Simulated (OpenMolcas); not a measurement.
# Fe²⁺ among point charges: CASSCF and CASPT2 levels and susceptibility

Aim: the splitting of the states of Fe²⁺ in the field of 6 point charges, its lowest levels with spin-orbit coupling and its magnetic susceptibility.

The numbers are computed with OpenMolcas 26.06 (state-averaged CASSCF and CASPT2, spin-orbit coupling by RASSI with atomic mean-field integrals), except any that are marked as measured or tabulated.

## Step 1: What is computed

- Species: Fe²⁺ (iron, Z = 26, 24 electrons)
- Basis: ANO-RCC-VDZP [5s4p2d1f], 34 functions
- Scalar Hamiltonian: DKH2, point nucleus
- Inactive shells: 1s 2s 2p 3s 3p
- Active space: 6 electrons in 5 orbitals (3d)
- Some configurations of this space: 3d6
- Orbitals: optimised for each spin and parity, averaged over all roots

The outer shells:

3d6
```
3d [↑↓][↑ ][↑ ][↑ ][↑ ]
```

The ion sits among 6 point charges of -1.3 e arranged as a trigonal prism (D3h), 1.95 Å from the ion, with a polar angle of 57.4° against the regular 49.1°.

The work runs as a chain of OpenMolcas steps in one folder; each step below is one input file. Labels, J, g values, rates, χT and fits are worked out afterwards by a script from the matrices that RASSI stores.

## Step 2: Basis and integrals

a.inp

```
&GATEWAY
Coord
1

Fe 0.0 0.0 0.0
Basis=ANO-RCC-VDZP
Group=NoSym
NoMove
AngMom=0.0 0.0 0.0
AMFI
XField
6 Angstrom 0
1.643643 0.000000 1.049255 -1.300000
-0.821822 1.423437 1.049255 -1.300000
-0.821822 -1.423437 1.049255 -1.300000
1.643643 0.000000 -1.049255 -1.300000
-0.821822 1.423437 -1.049255 -1.300000
-0.821822 -1.423437 -1.049255 -1.300000
&SEWARD
```

Started as:

```console
$ OMP_NUM_THREADS=1 MOLCAS_MEM=1689 MOLCAS_PROJECT=a pymolcas a.inp > a.log
```

Standard output:

```text
Basis set label: FE.ANO-RCC...5S4P2D1F.

      Electronic valence basis set:
      ------------------
      Associated Effective Charge  26.000000 au
      Associated Actual Charge     26.000000 au
      Nuclear Model: Point charge

      Shell  nPrim  nBasis  Cartesian Spherical Contaminant
         s      21       5        X
         p      15       4        X
         d      10       2                 X
         f       6       1                 X
                  Relativistic Douglas-Kroll-Hess integrals:
                    - DKH order of Hamiltonian: 2
                    - DKH order of Properties : 0
                  Atomic mean-field integrals
```

## Step 3: Reference wave functions, quintets, 5 roots

a.inp

```
&RASSCF
FileOrb=start.orb
Symmetry=1
Spin=5
nActEl=6 0 0
Inactive=9
Ras2=5
CIRoot=5 5 1
SDav=5
CIMx=300
Iter=120 100
PrWF=0.3
OrbListing=Nothing
MaxOrb=0
>>> COPY $Project.JobIph JOB001
```

start.orb holds the contracted functions of the basis, ordered by shell, or the orbitals of the step before.

Standard output (excerpt; [...] marks lines left out):

```text
[...]
      Number of active orbitals                  5
[...]
      Spin quantum number                      2.0
[...]
      Active orbitals                            5
[...]
      Number of CSFs                             5
      Number of root(s) required                 5
[...]
      Convergence after 11 iterations
[...]
      Natural orbitals and occupation numbers for root  1
      sym 1:   2.000000   1.000000   1.000000   1.000000   1.000000
      Natural orbitals and occupation numbers for root  2
      sym 1:   1.000000   1.000000   1.000000   1.000000   2.000000
      Natural orbitals and occupation numbers for root  3
      sym 1:   2.000000   1.000000   1.000000   1.000000   1.000000
::    RASSCF root number  1 Total energy:  -1274.77283639
::    RASSCF root number  2 Total energy:  -1274.75979923
::    RASSCF root number  3 Total energy:  -1274.75979923
::    RASSCF root number  4 Total energy:  -1274.75654246
::    RASSCF root number  5 Total energy:  -1274.75654242
```

## Step 4: Reference wave functions, triplets, 45 roots

a.inp

```
&RASSCF
FileOrb=start.orb
Symmetry=1
Spin=3
nActEl=6 0 0
Inactive=9
Ras2=5
CIRoot=45 45 1
SDav=45
CIMx=300
Iter=120 100
PrWF=0.3
OrbListing=Nothing
MaxOrb=0
>>> COPY $Project.JobIph JOB002
```

Standard output (excerpt; [...] marks lines left out):

```text
[...]
      Number of active orbitals                  5
[...]
      Spin quantum number                      1.0
[...]
      Active orbitals                            5
[...]
      Number of CSFs                            45
      Number of root(s) required                45
[...]
      Convergence after  9 iterations
[...]
      Natural orbitals and occupation numbers for root  1
      sym 1:   1.905202   1.292233   0.755166   0.755164   1.292235
      Natural orbitals and occupation numbers for root  2
      sym 1:   1.903438   1.291041   0.757242   0.757240   1.291039
      Natural orbitals and occupation numbers for root  3
      sym 1:   1.795234   1.102421   1.001676   0.998330   1.102340
::    RASSCF root number  1 Total energy:  -1274.66965751
::    RASSCF root number  2 Total energy:  -1274.66947994
::    RASSCF root number  3 Total energy:  -1274.66851995
[...]
::    RASSCF root number 27 Total energy:  -1274.63247959
::    RASSCF root number 28 Total energy:  -1274.63247959
::    RASSCF root number 29 Total energy:  -1274.62849712
::    RASSCF root number 30 Total energy:  -1274.62830383
```

## Step 5: CASSCF: singlets, 50 roots

a.inp

```
&RASSCF
FileOrb=start.orb
Symmetry=1
Spin=1
nActEl=6 0 0
Inactive=9
Ras2=5
CIRoot=50 50 1
SDav=50
CIMx=300
Iter=120 100
PrWF=0.3
OrbListing=Nothing
MaxOrb=0
>>> COPY $Project.JobIph JOB003
```

Standard output (excerpt; [...] marks lines left out):

```text
[...]
      Number of active orbitals                  5
[...]
      Spin quantum number                      0.0
[...]
      Active orbitals                            5
[...]
      Number of CSFs                            50
      Number of root(s) required                50
[...]
      Convergence after  9 iterations
[...]
      Natural orbitals and occupation numbers for root  1
      sym 1:   1.001147   1.999737   0.998984   0.998985   1.001147
      Natural orbitals and occupation numbers for root  2
      sym 1:   1.000003   1.999995   0.999999   1.000001   1.000003
      Natural orbitals and occupation numbers for root  3
      sym 1:   1.402517   1.841466   0.676750   0.676750   1.402517
::    RASSCF root number  1 Total energy:  -1274.62151463
::    RASSCF root number  2 Total energy:  -1274.62150794
::    RASSCF root number  3 Total energy:  -1274.61944675
[...]
::    RASSCF root number 27 Total energy:  -1274.55909426
::    RASSCF root number 28 Total energy:  -1274.55909426
::    RASSCF root number 29 Total energy:  -1274.53777055
::    RASSCF root number 30 Total energy:  -1274.53758325
```

## Step 6: State interaction with spin-orbit coupling

a.inp

```
&RASSI
NrOfJobIphs=3 5 45 50
1 2 3 4 5
1 2 3 4 5 6 7 8 9 10 11 12 13 14 15 16 17 18 19 20 21 22 23 24 25 26 27
28 29 30 31 32 33 34 35 36 37 38 39 40 41 42 43 44 45
1 2 3 4 5 6 7 8 9 10 11 12 13 14 15 16 17 18 19 20 21 22 23 24 25 26 27
28 29 30 31 32 33 34 35 36 37 38 39 40 41 42 43 44 45 46 47 48 49 50
IphNames
JOB001
JOB002
JOB003
EJob
SpinOrbit
DIPRint=1.0
SOCoupling=1000.0
Subsets=2
Property=9
'ANGMOM' 1 'ANGMOM' 2 'ANGMOM' 3 'MLTPL  1' 1 'MLTPL  1' 2 'MLTPL  1' 3
'AMFI' 1 'AMFI' 2 'AMFI' 3
SOProperty=3
'ANGMOM' 1 'ANGMOM' 2 'ANGMOM' 3
```

Started as:

```console
$ OMP_NUM_THREADS=1 MOLCAS_MEM=1689 MOLCAS_PROJECT=a pymolcas a.inp > a.log
```

Standard output (excerpt; [...] marks lines left out):

```text
SPIN-FREE ENERGIES:
  (Shifted by EMIN (a.u.) =      -1274.7728363892)
 SF State       Relative EMIN(au)   Rel lowest level(eV)    D:o, cm**(-1)      L_eff
     1             0.0000000000        0.0000000000              0.0000         2.0
     2             0.0130371594        0.3547591788           2861.3257         2.0
     3             0.0130371601        0.3547591985           2861.3259         2.0
     4             0.0162939331        0.4433805079           3576.1050         2.0
     5             0.0162939695        0.4433814984           3576.1130         2.0
     6             0.1031788770        2.8076402743          22645.1460         4.8
     7             0.1033564479        2.8124722235          22684.1183         4.8
     8             0.1043164431        2.8385950237          22894.8129         4.9
     9             0.1043164431        2.8385950237          22894.8129         4.9
    10             0.1099400888        2.9916222216          24129.0605         4.9
[...]
Eigenvalues of complex Hamiltonian:
   -----------------------------------
  (Shifted by EMIN (a.u.) =      -1274.7728363892)
 SO State       Relative EMIN(au)   Rel lowest level(eV)    D:o, cm**(-1)     J-value
     1            -0.0003783260        0.0000000000              0.0000         3.3
     2            -0.0003286964        0.0013504889             10.8924         3.1
     3            -0.0003286959        0.0013505036             10.8925         3.1
     4            -0.0001789790        0.0054245078             43.7516         2.5
     5            -0.0001789790        0.0054245078             43.7516         2.5
     6             0.0109667917        0.3087163799           2489.9655         1.6
     7             0.0109667917        0.3087163799           2489.9655         1.6
     8             0.0116720683        0.3279079317           2644.7558         2.6
     9             0.0116721985        0.3279114764           2644.7844         2.6
    10             0.0124951571        0.3503053202           2825.4030         2.9
    11             0.0124951578        0.3503053377           2825.4031         2.9
[...]
```

These steps took 29 s in all on 1 thread of Arm Neoverse V1, shared host.

States without spin-orbit coupling:

```
state  degeneracy  E (cm-1)  free-ion L (%)
  5A1           1         0         D (100)
   5E           2      2861         D (100)
   5E           2      3576         D (100)
  3A2           1     22645          H (89)
  3A1           1     22684          H (89)
   3E           2     22895          H (95)
   3E           2     24129          H (93)
   3E           2     24556          H (64)
  3A2           1     25124          H (84)
   3E           2     25302         H (100)
  3A2           1     25617          P (54)
   3E           2     26756          P (48)
   3E           2     27311          F (92)
   3E           2     28128          F (83)
  3A2           1     28454          F (80)
  3A1           1     28489          F (80)
  3A1           1     28906          G (97)
   3E           2     29924          G (95)
  3A2           1     30123          F (54)
   3E           2     30156          G (85)
   3E           2     30805          G (99)
  3A1           1     31679          G (89)
  3A2           1     31721          G (90)
  1A1           1     33211         I (100)
```

With spin-orbit coupling:

| E (cm-1) | Degeneracy | Label | 2S+1 | g |
| --- | --- | --- | --- | --- |
| 0.0 | 1 | A1 | 5 |  |
| 10.9 | 2 | E | 5 | 0.00 0.00 4.00 |
| 43.8 | 2 | E | 5 | 0.00 0.00 8.00 |
| 2490 | 2 | E | 5 | 0.00 0.00 11.98 |
| 2645 | 2 |  | 5 | 0.00 0.00 8.13 |
| 2825 | 2 | E | 5 | 0.00 0.00 4.22 |
| 3027 | 2 | E | 5 | 0.00 0.00 0.27 |
| 3252 | 1 | A2 | 5 |  |
| 3259 | 1 | A1 | 5 |  |
| 3481 | 2 |  | 5 | 0.00 0.00 9.85 |
| 3642 | 2 | E | 5 | 0.00 0.00 5.77 |
| 3766 | 2 | E | 5 | 0.00 0.00 1.80 |
| 3838 | 1 | A2 | 5 |  |
| 3873 | 1 | A1 | 5 |  |
| 3876 | 2 | E | 5 | 0.00 0.00 5.91 |
| 22588 | 2 | E | 3 | 0.00 0.00 9.79 |
| 22657 | 1 | A1 | 3 |  |
| 22695 | 1 | A2 | 3 |  |
| 22817 | 2 | E | 3 | 0.00 0.00 1.89 |
| 22858 | 2 | E | 3 | 0.00 0.00 11.93 |
| 22942 | 2 | E | 3 | 0.00 0.00 8.01 |
| 23005 | 1 | A1 | 3 |  |
| 23006 | 1 | A2 | 3 |  |
| 24114 | 1 | A1 | 3 |  |

The table of states holds 24 of 67 computed; the rest, higher up, is left out. Labels of spin-orbit levels are those of the rotation subgroup (D3 for D3h). Principal g values are given for doublets only; a zero marks a field direction without first-order Zeeman splitting.

Powder χT (cm³ K/mol): 0.90 at 2 K, 2.05 at 5 K, 2.82 at 10 K, 3.19 at 20 K, 3.38 at 50 K, 3.41 at 100 K, 3.42 at 150 K, 3.44 at 200 K, 3.45 at 250 K, 3.46 at 300 K.

Orbitals of the lowest block (energies include the constant potential of the surroundings):

```
shell     space  energy (hartree)  mean occupation  ⟨r²⟩ (bohr²)
   1s  inactive         -262.2352            2.000       0.00455
   2s  inactive          -30.9941            2.000        0.0831
   2p  inactive          -26.0650            6.000        0.0677
   3s  inactive           -2.8247            2.000         0.759
   3p  inactive           -1.3392            6.000         0.873
   3d      RAS2                              6.000          1.54
```

## Step 7: CASPT2: IPEA 0.25, imaginary shift 0.1 (closed shells correlated: 3s 3p)

a.inp

```
>>> COPY JOB001 $Project.JobIph
&CASPT2
Multistate=5 1 2 3 4 5
NoMult
Frozen=5
IPEA=0.25
Imaginary=0.1
MaxIter=60
WThr=0.0 0.3 0.05
PrWF=0.5
NoMix
>>> COPY JOB002 $Project.JobIph
&CASPT2
Multistate=45 1 2 3 4 5 6 7 8 9 10 11 12 13 14 15 16 17 18 19 20 21 22
23 24 25 26 27 28 29 30 31 32 33 34 35 36 37 38 39 40 41 42 43 44 45
NoMult
Frozen=5
IPEA=0.25
Imaginary=0.1
MaxIter=60
WThr=0.0 0.3 0.05
PrWF=0.5
NoMix
>>> COPY JOB003 $Project.JobIph
&CASPT2
Multistate=50 1 2 3 4 5 6 7 8 9 10 11 12 13 14 15 16 17 18 19 20 21 22
23 24 25 26 27 28 29 30 31 32 33 34 35 36 37 38 39 40 41 42 43 44 45 46
47 48 49 50
NoMult
Frozen=5
IPEA=0.25
Imaginary=0.1
MaxIter=60
WThr=0.0 0.3 0.05
PrWF=0.5
NoMix
```

Started as:

```console
$ OMP_NUM_THREADS=1 MOLCAS_MEM=1689 MOLCAS_PROJECT=a pymolcas a.inp > a.log
```

Standard output (excerpt; [...] marks lines left out):

```text
[...]
      Active orbitals                            5
[...]
      E2 (Variational):          -0.3435844644
      Total energy:           -1275.1164208535
[...]
::    CASPT2 Root  1     Total energy:  -1275.11642085
::    CASPT2 Root  2     Total energy:  -1275.10231733
[...]
::    CASPT2 Root 27     Total energy:  -1274.93017054
::    CASPT2 Root 28     Total energy:  -1274.93017297
::    CASPT2 Root 29     Total energy:  -1274.90647856
::    CASPT2 Root 30     Total energy:  -1274.90644516
```

This run: 11 s of run time, 1 thread of Arm Neoverse V1, shared host.

SS-CASPT2: lowest energy less the reference's lowest, -0.3436 hartree; reference weights 0.926 to 0.942.

Spin-free states, with their symmetry labels:

```
state  degeneracy  E (cm-1)  free-ion L (%)
  5A1           1         0         D (100)
   5E           2      3159         D (100)
   5E           2      4364         D (100)
  3A2           1     21232          P (54)
  3A1           1     21363          H (89)
  3A2           1     21363          H (89)
   3E           2     21468          H (95)
   3E           2     22260          H (64)
   3E           2     22559          H (93)
  3A2           1     23154          H (84)
   3E           2     23633          P (48)
   3E           2     24131          F (92)
   3E           2     24359         H (100)
   3E           2     24894          F (83)
  3A1           1     25713          F (80)
  3A2           1     25715          F (80)
  3A1           1     26583          G (97)
   3E           2     27424          G (95)
   3E           2     28141          G (85)
   3E           2     28957          G (99)
  3A2           1     29205          F (54)
  3A2           1     30063          G (90)
  3A1           1     30075          G (89)
  1A2           1     30938         I (100)
```

With spin-orbit coupling:

| E (cm-1) | Degeneracy | Label | 2S+1 | g |
| --- | --- | --- | --- | --- |
| 0 | 1 | A1 | 5 |  |
| 10 | 2 | E | 5 | 0.00 0.00 4.00 |
| 41 | 2 | E | 5 | 0.00 0.00 8.00 |
| 2780 | 2 | E | 5 | 0.00 0.00 11.98 |
| 2960 | 2 |  | 5 | 0.00 0.00 8.04 |
| 3150 | 2 | E | 5 | 0.00 0.00 4.07 |
| 3360 | 2 | E | 5 | 0.00 0.00 0.08 |
| 3580 | 1 | A2 | 5 |  |
| 3580 | 1 | A1 | 5 |  |
| 4240 | 2 |  | 5 | 0.00 0.00 9.94 |
| 4380 | 2 | E | 5 | 0.00 0.00 5.91 |
| 4500 | 2 | E | 5 | 0.00 0.00 1.92 |
| 4580 | 1 | A2 | 5 |  |
| 4600 | 1 | A1 | 5 |  |
| 4650 | 2 | E | 5 | 0.00 0.00 5.98 |
| 21120 | 1 | A1 | 3 |  |
| 21170 | 2 | E | 3 | 0.00 0.00 3.88 |
| 21270 | 2 | E | 3 | 0.00 0.00 9.76 |
| 21360 | 1 | A1 | 3 |  |
| 21360 | 1 | A2 | 3 |  |
| 21430 | 2 | E | 3 | 0.00 0.00 11.93 |
| 21500 | 2 | E | 3 | 0.00 0.00 1.96 |
| 21520 | 2 | E | 3 | 0.00 0.00 8.10 |
| 21570 | 1 | A2 | 3 |  |

Powder χT (cm³ K/mol): 0.94 at 2 K, 2.09 at 5 K, 2.80 at 10 K, 3.14 at 20 K, 3.31 at 50 K, 3.34 at 100 K, 3.35 at 150 K, 3.36 at 200 K, 3.37 at 250 K, 3.38 at 300 K.

## Step 8: The methods side by side

A. CASSCF
B. SS-CASPT2, IPEA 0.25, imaginary shift 0.1 (closed shells correlated: 3s 3p)

```
method  ground state  first state of that spin (cm-1)  first gap with spin-orbit (cm-1)  χT at 300 K
     A           5A1                          5E 2861                              10.9         3.46
     B           5A1                          5E 3159                              10.1         3.38
```

## Step 9: Outcome

| quantity | value |
| --- | --- |
| method | SS-CASPT2, IPEA 0.25, imaginary shift 0.1 (closed shells correlated: 3s 3p) |
| spin-free ground state | 5A1, 1-fold in its orbital part |
| first state of the same spin within the active space | 5E at 3160 cm⁻¹ |
| lowest level | 1-fold A1 |
| next level | 10.1 cm⁻¹ |
| χT at 300 K | 3.38 cm³ K/mol |
| effective moment at 300 K | 5.20 μB |

Cost by method:

```
                                              method  time of its own steps  time with the reference
                                           A. CASSCF                   29 s                     29 s
B. SS-CASPT2, IPEA 0.25, imaginary shift 0.1, +3s 3p                   11 s                     40 s
```

Times are of one thread on a shared host.

What this shows: The spin-free ground state (5A1) comes to 100 % from free-ion D terms and keeps the highest spin of the shell. χT at 300 K is 3.38, against 3.01 cm³ K/mol for the spin alone, so orbital moment adds to it. An active space of the d shell alone favours high spin; real ions in strong fields can be low spin. CASPT2 does not keep the components of a term degenerate, and the means are used. The field of point charges can differ much from that of real complexes. With metal d orbitals alone active, the gaps between spin states are rough; where two lie within a few thousand cm-1, their order is open. Point charges carry no covalency, so the field is a model and not that of real ligands.
